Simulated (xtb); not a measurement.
# GFN0-xTB run of C4H2BrCl (SMILES C=C1C(Cl)=C1Br)

What is the electronic atomisation energy of C4H2BrCl at GFN0-xTB? 

The calculation is run with xtb 6.7.1.

2 further runs of the same task are left out: 2 set aside as unsound or not needed.

### 1 The molecule

The species is C4H2BrCl (8 atoms), meant as a singlet with charge 0. SMILES: `C=C1C(Cl)=C1Br`. The shape is that of a GFN2-xTB optimisation.

Bond lengths: C1–C2 1.307 Å, C2–C3 1.461 Å, C3–Cl4 1.671 Å, C2–C5 1.461 Å, C3–C5 1.330 Å, C5–Br6 1.843 Å, C1–H7 1.075 Å, C1–H8 1.075 Å. Some angles: C1–C2–C3 153.5°, C1–C2–C5 152.4°, C3–C2–C5 54.1°, C2–C3–Cl4 148.0°, C2–C3–C5 63.0°, Cl4–C3–C5 149.1°, C2–C5–C3 62.9°, C2–C5–Br6 148.8°, C3–C5–Br6 148.3°, C2–C1–H7 121.2°.

### 2 Energy and forces at GFN0-xTB

Contents of struc.tmol:

```
$coord
      1.129527099211     -2.397608917880      1.276339921833  c
      0.183945940971     -0.402209308365      0.168091138785  c
     -0.640560464464      1.043298896145     -2.035083858132  c
     -1.011570394512      1.170723128728     -5.167531676834  cl
     -0.874017229901      2.148524117393      0.209287168302  c
     -1.854596115969      4.936758322495      2.050768584966  br
      1.699506292921     -4.027252035974      0.205054181783  h
      1.367783769004     -2.472234202542      3.293074539295  h
$end
```

Launch:

```bash
$ xtb struc.tmol --gfn 0 --json --grad > struc.out
```

The program printed:

```text
* xtb version 6.7.1
[...]
          :  # basis functions                  40          :
[...]
          :  # electrons                        32          :
[...]
 Zeroth order Hamiltonian       ...        0 min,  0.000 sec ( 16.071%)
[...]
         ::                     SUMMARY                     ::
         :::::::::::::::::::::::::::::::::::::::::::::::::::::
         :: total energy             -17.357304831018 Eh    ::
         :: gradient norm              0.048131649659 Eh/a0 ::
         :: HOMO-LUMO gap              3.532508801874 eV    ::
         ::.................................................::
         :: H0 energy                -17.528409070363 Eh    ::
         :: repulsion energy           0.203676093133 Eh    ::
         :: electrostat energy        -0.029776976305 Eh    ::
         :: -> Gsolv                   0.000000000000 Eh    ::
         ::    -> Gsasa                0.000000000000 Eh    ::
         ::    -> Gshift               0.000000000000 Eh    ::
         :: dispersion energy         -0.002794877483 Eh    ::
         :: short-range corr.          0.000000000000 Eh    ::
         :: add. restraining           0.000000000000 Eh    ::
         :: total charge               0.000000000000 e     ::
         :::::::::::::::::::::::::::::::::::::::::::::::::::::
[...]
        16        2.0000           -0.3883586             -10.5678 (HOMO)
        17                         -0.2585413              -7.0353 (LUMO)
[...]
          | TOTAL ENERGY              -17.357304831018 Eh   |
          | GRADIENT NORM               0.048131649659 Eh/α |
          | HOMO-LUMO GAP               3.532508801874 eV   |
           -------------------------------------------------
[...]
```

Standard error:

```text
normal termination of xtb
```

Run time: 0.032 s. Hardware: 1 thread of Arm Neoverse N1, shared host.

### 3 The Br atom: the energy at GFN0-xTB

Contents of .CHRG:

```
0
```

Contents of .UHF:

```
1
```

Contents of input.xyz:

```xyz
1
start
Br     0.000000     0.000000     0.000000
```

Run the same way, it converges to -3.60154 Eh (log not shown).

### 4 The C atom: a single-point energy at GFN0-xTB

.CHRG is that of step 3.

Contents of .UHF:

```
2
```

Contents of struc.xyz:

```xyz
1

C      0.00000000     0.00000000     0.00000000
```

Run the same way, it converges to -1.87986 Eh (log not shown).

### 5 The Cl atom: a single-point energy at GFN0-xTB

.CHRG is that of step 4.

Contents of .UHF:

```
1
```

Contents of coord:

```
$coord angs
     0.0000000     0.0000000     0.0000000  Cl
$end
```

Run the same way, it converges to -4.20497 Eh (log not shown).

### 6 The H atom: a single-point energy at GFN0-xTB

.CHRG is that of step 5.

.UHF is that of step 5.

Contents of coord:

```
$coord angs
     0.0000000     0.0000000     0.0000000  H
$end
```

Launch:

```bash
$ xtb coord --gfn 0 --scc > out.txt
```

The program printed:

```text
* xtb version 6.7.1
[...]
          :  # basis functions                   2          :
[...]
          :  # electrons                         1          :
[...]
 Zeroth order Hamiltonian       ...        0 min,  0.000 sec ( 28.230%)
[...]
         ::                     SUMMARY                     ::
         :::::::::::::::::::::::::::::::::::::::::::::::::::::
         :: total energy              -0.438138811313 Eh    ::
         :: gradient norm              0.000000000000 Eh/a0 ::
         :: HOMO-LUMO gap              9.116254400000 eV    ::
         ::.................................................::
         :: H0 energy                 -0.438138811313 Eh    ::
         :: repulsion energy           0.000000000000 Eh    ::
         :: electrostat energy        -0.000000000000 Eh    ::
         :: -> Gsolv                   0.000000000000 Eh    ::
         ::    -> Gsasa                0.000000000000 Eh    ::
         ::    -> Gshift               0.000000000000 Eh    ::
         :: dispersion energy          0.000000000000 Eh    ::
         :: short-range corr.          0.000000000000 Eh    ::
         :: add. restraining           0.000000000000 Eh    ::
         :: total charge              -0.000000000000 e     ::
         :::::::::::::::::::::::::::::::::::::::::::::::::::::
[...]
         1        1.0000           -0.4381388             -11.9224 (HOMO)
         2                         -0.1031226              -2.8061 (LUMO)
[...]
          | TOTAL ENERGY               -0.438138811313 Eh   |
          | GRADIENT NORM               0.000000000000 Eh/α |
          | HOMO-LUMO GAP               9.116254400000 eV   |
           -------------------------------------------------
[...]
```

Standard error:

```text
normal termination of xtb
```

Wall time 0.026 s (1 thread of Arm Neoverse N1, shared host).

### 7 Results

Level: GFN0-xTB.

| quantity | value |
| --- | --- |
| molecule: total energy | -17.35730 Eh |
| molecule: dipole moment | 2.95 D |
| molecule: HOMO energy | -10.57 eV |
| molecule: LUMO energy | -7.04 eV |
| molecule: HOMO–LUMO gap | 3.53 eV |
| molecule: dispersion energy | -7.34 kJ/mol |
| molecule: largest force on an atom | 2.240 eV/Å |
| molecule: mean polarisability (D4 model) | 76.6 bohr³ |
| Br atom: total energy | -3.60154 Eh |
| Br atom: dipole moment | 0.00 D |
| Br atom: HOMO energy (partly filled) | -11.63 eV |
| Br atom: LUMO energy | -1.16 eV |
| Br atom: mean polarisability (D4 model) | 20.8 bohr³ |
| C atom: total energy | -1.87986 Eh |
| C atom: dipole moment | 0.00 D |
| C atom: HOMO energy (partly filled) | -9.80 eV |
| C atom: LUMO energy | -9.80 eV |
| C atom: mean polarisability (D4 model) | 12.3 bohr³ |
| Cl atom: total energy | -4.20497 Eh |
| Cl atom: dipole moment | 0.00 D |
| Cl atom: HOMO energy (partly filled) | -12.37 eV |
| Cl atom: LUMO energy | -1.90 eV |
| Cl atom: mean polarisability (D4 model) | 14.7 bohr³ |
| H atom: total energy | -0.43814 Eh |
| H atom: dipole moment | 0.00 D |
| H atom: HOMO energy (partly filled) | -11.92 eV |
| electronic atomisation energy | 31.431 eV |

The method runs without spin polarisation, so open shells lack the exchange term that lowers high spin: such energies come out too high. The largest force (molecule) is 2.24 eV/Å: the shape isn't a stationary point for this species at this level. Taking the molecule apart into free atoms costs 31.43 eV (725 kcal/mol), before zero-point energy and without spin-orbit coupling. Tight-binding and semi-empirical models aren't fitted to free atoms, so this value can be far from the true one.
